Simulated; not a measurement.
A first try at a rigid scan of one bond length of AlH₃O₂Se, SMILES [OH][Al]([OH])[SeH], using the program through its Python package.

Script `scan_alh3o2se.py`:
```python
# -*- coding: utf-8 -*-
'''Potential curve of AlH3O2Se along one bond.'''

import dft as az
from ase import Atoms
import matplotlib.pyplot as plt
import numpy as np

atoms = Atoms(['O', 'Al', 'O', 'Se', 'H', 'H', 'H'], positions=[
    [-1.5858, 0.7629, 0.7515],
    [-0.2337, -0.3097, 0.3507],
    [1.1718, -0.4042, 1.4766],
    [-0.1852, -1.6087, -1.6629],
    [-1.3887, 1.6613, 0.2973],
    [1.8258, 0.3093, 1.1642],
    [0.457, -0.4789, -2.423],
])
geometry = az.Crystal.molecule_from_ase(atoms)

symbols = [site.symbol for site in geometry.cartesian_sites]
start = np.array([site.position_ang for site in geometry.cartesian_sites])
axis = (start[6] - start[3]) / np.linalg.norm(start[6] - start[3])
moving = [6]
lengths, energies = [1.325, 1.385, 1.445, 1.506, 1.566, 1.626, 1.686, 1.777], []
for length in lengths:
    xyz = start.copy()
    xyz[moving] += (length - np.linalg.norm(start[6] - start[3])) * axis
    point = az.Crystal.molecule()
    for symbol, place in zip(symbols, xyz):
        point = point.atom(symbol, place.tolist())
    base = point.calculation().basis(gaussian='def2-SVP').correlation('mp2').stress()
    report = base.run(threads=1).report
    energies.append(report['free_energy_ev'])
    print(f'r = {length:6.3f} A  E = {energies[-1]:.5f} eV  <S^2> = {abs(report["mean_field"]["state"]["spin_squared"]):.3f}')

# quartic fit about the minimum
fit = np.polynomial.Polynomial.fit(lengths, np.array(energies) - min(energies), 4).convert()
roots = [r.real for r in fit.deriv().roots() if abs(r.imag) < 1e-9 and fit.deriv(2)(r.real) > 0]
r_e = min(roots, key=lambda r: abs(r - lengths[int(np.argmin(energies))]))
print(f'minimum of the fit at {r_e:.4f} A, force constant {fit.deriv(2)(r_e):.2f} eV/A^2')
plt.figure(figsize=(4.5, 3))
plt.plot(lengths, np.array(energies) - min(energies), 'o-')
plt.xlabel('bond length (A)')
plt.ylabel('E - E(min) (eV)')
plt.tight_layout()
plt.savefig('scan.png', dpi=100)
```

Running `python scan_alh3o2se.py` prints:
```text
Traceback (most recent call last):
  File "scan_alh3o2se.py", line 32, in <module>
    report = base.run(threads=1).report
             ~~~~~~~~^^^^^^^^^^^
  ...
dft.RefusalError: invalid value for `basis.gaussian`: such a run doesn't read output.stress; remove what it names
```
(Library frames cut from the traceback.)

Find the fault and give the corrected script.

The fault: a molecule has no stress. Mended:

```diff
--- before
+++ after
@@ -30,3 +30,3 @@
         point = point.atom(symbol, place.tolist())
-    base = point.calculation().basis(gaussian='def2-SVP').correlation('mp2').stress()
+    base = point.calculation().basis(gaussian='def2-SVP').correlation('mp2')
     report = base.run(threads=1).report
```

With that change:

```console
$ python scan_alh3o2se.py
r =  1.325 A  E = -76015.79352 eV  <S^2> = 0.000
r =  1.385 A  E = -76015.98546 eV  <S^2> = 0.000
r =  1.445 A  E = -76016.05699 eV  <S^2> = 0.000
r =  1.506 A  E = -76016.03704 eV  <S^2> = 0.000
r =  1.566 A  E = -76015.94968 eV  <S^2> = 0.000
r =  1.626 A  E = -76015.81320 eV  <S^2> = 0.000
r =  1.686 A  E = -76015.64155 eV  <S^2> = 0.000
r =  1.777 A  E = -76015.33761 eV  <S^2> = 0.000
minimum of the fit at 1.4603 A, force constant 23.47 eV/A^2
```

Notes:
- Total energies depend on the basis set; only differences at equal settings carry meaning.
- The rest of the molecule is held rigid at a force-field or estimated start geometry, and the basis set is modest; single-reference methods fail as a bond breaks.
- The orbitals are restricted, so S² is zero by construction.
- S² is that of the Hartree-Fock reference.
- It ran for 15 s on 1 thread of Arm Neoverse V1 (shared host), peak memory 0.27 GiB.
